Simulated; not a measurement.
I need an active-space calculation of GaH₄NSi, SMILES [NH]1[SiH2][GaH]1. Use the program's Python interface. Use: SC-NEVPT2, def2-SVP basis, multiplicity 1.

```xyz
7

N    -0.5934   -0.9249    0.0624
Si    0.1986    0.6806    0.2571
Ga    1.0041   -1.2618   -0.7058
H    -1.4034   -0.6824   -0.5509
H     0.6081    1.1938   -1.0756
H    -0.7005    1.6616    0.9060
H     0.9478   -0.7349    1.0611
```

`cas_gah4nsi.py`
```python
'''Static correlation in GaH4NSi: natural occupations of an active space.'''

from dataclasses import dataclass

import dft as az
from ase import Atoms


@dataclass(frozen=True)
class Options:
    basis: str = 'def2-SVP'


cfg = Options()

atoms = Atoms(['N', 'Si', 'Ga', 'H', 'H', 'H', 'H'], positions=[
    [-0.5934, -0.9249, 0.0624],
    [0.1986, 0.6806, 0.2571],
    [1.0041, -1.2618, -0.7058],
    [-1.4034, -0.6824, -0.5509],
    [0.6081, 1.1938, -1.0756],
    [-0.7005, 1.6616, 0.906],
    [0.9478, -0.7349, 1.0611],
])
gah4nsi = az.Crystal.molecule_from_ase(atoms)

base = (
    gah4nsi.calculation()
    .basis(gaussian=cfg.basis)
    .correlation(active_electrons=6, active_orbitals=6)
)
for method in ['sc_nevpt2']:
    summary = (base if method is None else base.correlation(method)).run(threads=1).report
    space = summary['configurations']
    state = space['states'][0]
    print(method or 'casscf', f'total {summary["free_energy_ev"] / 27.211386246:.6f} Ha, active-space state {state["energy"]["hartree"]:.6f} Ha, mean field {summary["reference_energy_ev"] / 27.211386246:.6f} Ha')
    print('  determinants', state['n_determinants'], ' natural occupations', [round(n, 3) for n in space['natural_occupations']])
print('effectively unpaired electrons, sum of min(n, 2 - n):', round(sum(min(n, 2 - n) for n in space['natural_occupations']), 3))
```

```console
$ python cas_gah4nsi.py
RunWarning: the results are in doubt because another end's mean lies 0.796 eV lower, and its corrected mean 0.587 eV higher
sc_nevpt2 total -2268.920208 Ha, active-space state -2268.471784 Ha, mean field -2268.420711 Ha
  determinants 400  natural occupations [1.999, 1.935, 1.905, 0.073, 0.048, 0.04]
effectively unpaired electrons, sum of min(n, 2 - n): 0.323
```
(Warnings from the package without file and line.)

Total energies depend on the basis set; only differences at equal settings carry meaning. The geometry is a force-field or estimated start, not a minimum of this method, and the basis set is short of its limit. The active space starts as a window about the frontier orbitals and is then optimised, not chosen by chemistry. A lower CASSCF solution was found and passed over, so the printed active-space state isn't the lowest. Finished in 39 s on 1 thread of Arm Neoverse V1, with other jobs on the host, peak memory 0.28 GiB.

(Lines on the test bed's own set-up are left out of the output.)
